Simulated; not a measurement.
# One shape, several levels: RbBr (SMILES [Br][Rb])

We compute a comparison of 6 runs (HSE06/STO-3G, UPBE/STO-3G, r2SCAN/STO-3G, CCSDT(Q)/STO-3G, CCSDT/STO-3G, UCCSD(T)/STO-3G) of RbBr. 

The results are computed with an electronic-structure code.

9 further runs of the same task are left out: 7 that didn't finish, 2 set aside as unsound or not needed.

### 1 Starting point

RbBr: 2 atoms, total charge 0, spin state singlet. As SMILES, `[Br][Rb]`. The Rb2–Br1 distance was set to 7.362 Å, away from the relaxed value.

### 2 The energy at HSE06/STO-3G (run 1)

run.yaml

```yaml
crystal:
  periodic: [false, false, false]
  atoms:
    - {symbol: Br, position_ang: [0.000000, 0.000000, -4.417156]}
    - {symbol: Rb, position_ang: [0.000000, 0.000000, 2.944744]}
basis:
  gaussian:
    orbitals: STO-3G
hamiltonian:
  xc: {name: HSE06}
accuracy: high
```

Command:

```bash
$ dft run run.yaml --threads 1 --pin off --max-ram 2610MiB --events-out events.jsonl --progress --plain --runs-dir runs
```

The program printed:

```text
Warning: RAYON_NUM_THREADS=1 ignored (pool sized by the plan → 1); use --threads N
Functional definition: HSE06
  name "HSE06"
  parameter a = 0.25
  parameter omega = 0.11/bohr
  exchange = pbe_x - a*pbe_x_sr(omega) + a*exact_x_sr(omega)
  correlation = pbe_c
450 factors; integrals over basis functions are off by at most 4.5e-9 eV
55 factors; integrals over basis functions are off by at most 1.2e-9 eV
mean field evaluation 1: about -148424.8804 eV, gradient 8.1e0 eV
mean field evaluation 2: about -148406.6787 eV, gradient 1.7e1 eV
mean field evaluation 4: about -148406.9985 eV, gradient 1.5e1 eV
mean field evaluation 8: about -148425.0160 eV, gradient 4.9e0 eV
mean field evaluation 16: about -148425.1618 eV, gradient 1.1e1 eV
mean field evaluation 32: about -148426.1637 eV, gradient 2.9e-3 eV
mean field evaluation 64: about -148426.1591 eV, gradient 3.5e-2 eV
mean field evaluation 96: about -148415.2524 eV, gradient 3.0e1 eV
mean field -148426.16374567 eV, -5454.5609107862 hartree, gradient 2.8e-8 eV, S^2 0.000000; 5 other end points of the search recorded, 0 dependent functions left out
reference -148426.16374820 eV, -5454.5609108791 hartree; 36, 36 occupied and 4, 4 virtual orbitals, 450 factors
Total energy: -148426.16374820 eV, -5454.5609108791 hartree
```

Run time: 15 s. Hardware: 1 thread of Arm Neoverse V1, shared host; peak memory 0.14 GiB.

### 3 The energy at UPBE/STO-3G (run 2)

in.yaml

```yaml
basis:
  gaussian: {orbitals: STO-3G}
crystal:
  periodic: [false, false, false]
  atoms:
    - {symbol: Br, position_ang: [0.000000, 0.000000, -4.417156]}
    - {symbol: Rb, position_ang: [0.000000, 0.000000, 2.944744]}
magnetization: {spin_polarized: true, initial_magnetization: 0}
hamiltonian: {xc: pbe}
accuracy: high
```

Command:

```bash
$ dft run in.yaml --threads 1 --pin off --max-ram 2610MiB --events-out events.jsonl --progress --plain --runs-dir runs
```

The program printed (excerpt; [...] marks lines left out):

```text
Warning: RAYON_NUM_THREADS=1 ignored (pool sized by the plan → 1); use --threads N
Functional definition: PBE
  name "PBE"
[...]
450 factors; integrals over basis functions are off by at most 4.5e-9 eV
[...]
mean field -148414.23761181 eV, -5454.1226334505 hartree, gradient 3.7e-8 eV, S^2 0.511002; 17 other end points of the search recorded, 0 dependent functions left out
reference -148414.23761436 eV, -5454.1226335443 hartree; 36, 36 occupied and 4, 4 virtual orbitals, 450 factors
Total energy: -148414.23761436 eV, -5454.1226335443 hartree
```

Run time: 37 s. Hardware: 1 thread of Arm Neoverse V1, shared host; peak memory 0.17 GiB.

### 4 The energy at r2SCAN/STO-3G (run 3)

job.yaml

```yaml
crystal:
  periodic: [false, false, false]
  atoms:
    - {symbol: Br, position_ang: [0.000000, 0.000000, -4.417156]}
    - {symbol: Rb, position_ang: [0.000000, 0.000000, 2.944744]}
basis:
  gaussian:
    orbitals: STO-3G
hamiltonian:
  xc: r2scan
accuracy: high
```

Command:

```bash
$ dft run job.yaml --threads 1 --pin off --max-ram 2610MiB --events-out events.jsonl --progress --plain --runs-dir runs
```

The program printed:

```text
Warning: RAYON_NUM_THREADS=1 ignored (pool sized by the plan → 1); use --threads N
Functional definition: r2SCAN
  name "r2SCAN"
  parameter k0 = 0.174
  parameter k1 = 0.065
  parameter a1 = 4.9479
  exchange = r2scan_x(k0 = k0, k1 = k1, a1 = a1)
  correlation = r2scan_c
450 factors; integrals over basis functions are off by at most 4.5e-9 eV
mean field evaluation 1: about -148441.7651 eV, gradient 9.8e0 eV
mean field evaluation 2: about -148422.6814 eV, gradient 1.9e1 eV
mean field evaluation 4: about -148423.1235 eV, gradient 1.6e1 eV
mean field evaluation 8: about -148441.9465 eV, gradient 5.8e0 eV
mean field evaluation 16: about -148443.1792 eV, gradient 2.2e-8 eV
mean field evaluation 32: about -148443.1516 eV, gradient 1.7e0 eV
mean field evaluation 64: about -148443.1792 eV, gradient 1.4e-7 eV
mean field -148443.18484090 eV, -5455.1864244985 hartree, gradient 2.4e-8 eV, S^2 0.000000; 4 other end points of the search recorded, 0 dependent functions left out
reference -148443.18484140 eV, -5455.1864245168 hartree; 36, 36 occupied and 4, 4 virtual orbitals, 450 factors
Total energy: -148443.18484140 eV, -5455.1864245168 hartree
```

Wall time 28 s (1 thread of Arm Neoverse V1, shared host); peak memory 0.19 GiB.

Runs 4 to 5 aren't shown in full; the table further down has their settings and results.

### 5 The energy at UCCSD(T)/STO-3G (run 6)

run.yaml: that of step 2 with these lines changed.

```diff
@@ -6,6 +6,6 @@
 basis:
-  gaussian:
-    orbitals: STO-3G
-hamiltonian:
-  xc: {name: HSE06}
+  gaussian: {orbitals: STO-3G}
+magnetization: {spin_polarized: true}
+correlation: {method: ccsd_t, frozen_orbitals: {Br: 9, Rb: 14}}
 accuracy: high
+scf: {omitted_lower_state_checks: [cluster_reference, increment]}
```

Command:

```bash
$ dft run run.yaml --threads 1 --pin off --max-ram 2610MiB --events-out events.jsonl --progress --plain --runs-dir runs
```

The program printed (excerpt; [...] marks lines left out):

```text
Warning: RAYON_NUM_THREADS=1 ignored (pool sized by the plan → 1); use --threads N
Functional definition: HF
  name "HF"
[...]
450 factors; integrals over basis functions are off by at most 4.5e-9 eV
[...]
mean field -148363.32527173 eV, -5452.2516394623 hartree, gradient 6.4e-8 eV, S^2 0.000000; 10 other end points of the search recorded, 0 dependent functions left out
23 core orbitals not correlated: weight in the atoms' cores, before any rotation towards them, 1.000 or more for the frozen orbitals, at most 0.000 for the correlated occupied ones
reference -148363.32527173 eV, -5452.2516394623 hartree; 13, 13 occupied and 4, 4 virtual orbitals, 450 factors
second order -0.43382818 eV of doubles, -0.00000000 eV of singles
cycle   1  -0.49302192 eV  change   -5.9e-2 eV  update   1.5e-2
[...]
cycle  16  -0.50924379 eV  change   7.3e-10 eV  update   2.1e-9
perturbative correction -0.00553227 eV, -0.0002033071 hartree
Total energy: -148363.84004779 eV, -5452.2705571335 hartree
Checks for a lower state left out: cluster_reference, increment
```

Run time: 2.3 s. Hardware: 1 thread of Arm Neoverse V1, shared host; peak memory 0.12 GiB.

### 6 The series

| run | level | frozen core orbitals | energy (Eh) | wall time |
| --- | --- | --- | --- | --- |
| 1 | HSE06/STO-3G | – | -5454.560911 | 15 s |
| 2 | UPBE/STO-3G | – | -5454.122634 | 37 s |
| 3 | r2SCAN/STO-3G | – | -5455.186425 | 28 s |
| 4 | CCSDT(Q)/STO-3G | 23 | -5452.270573 | 2.1 s |
| 5 | CCSDT/STO-3G | 23 | -5452.270592 | 1.8 s |
| 6 | UCCSD(T)/STO-3G | 23 | -5452.270557 | 2.3 s |

### 7 Outcome

| quantity | value |
| --- | --- |
| run 6: total energy | -5452.27056 Eh |
| run 6: correlation energy (23 core orbitals frozen) | -18.9 mEh |
| run 6: (T) correction | -0.20 mEh |
| run 6: T1 diagnostic | 0.002 |

What this shows: Totals of different functionals can't be ranked against each other. In runs 1, 2, 3, 4, 5, 6 the basis is minimal, so the values are rough. In runs 1, 2, 3, 4, 5, 6 relativity is left out where basis or elements ask for it. Spin contamination of the reference: run 2 ⟨S²⟩ = 0.51. All runs together took 85 s, the longest 37 s.
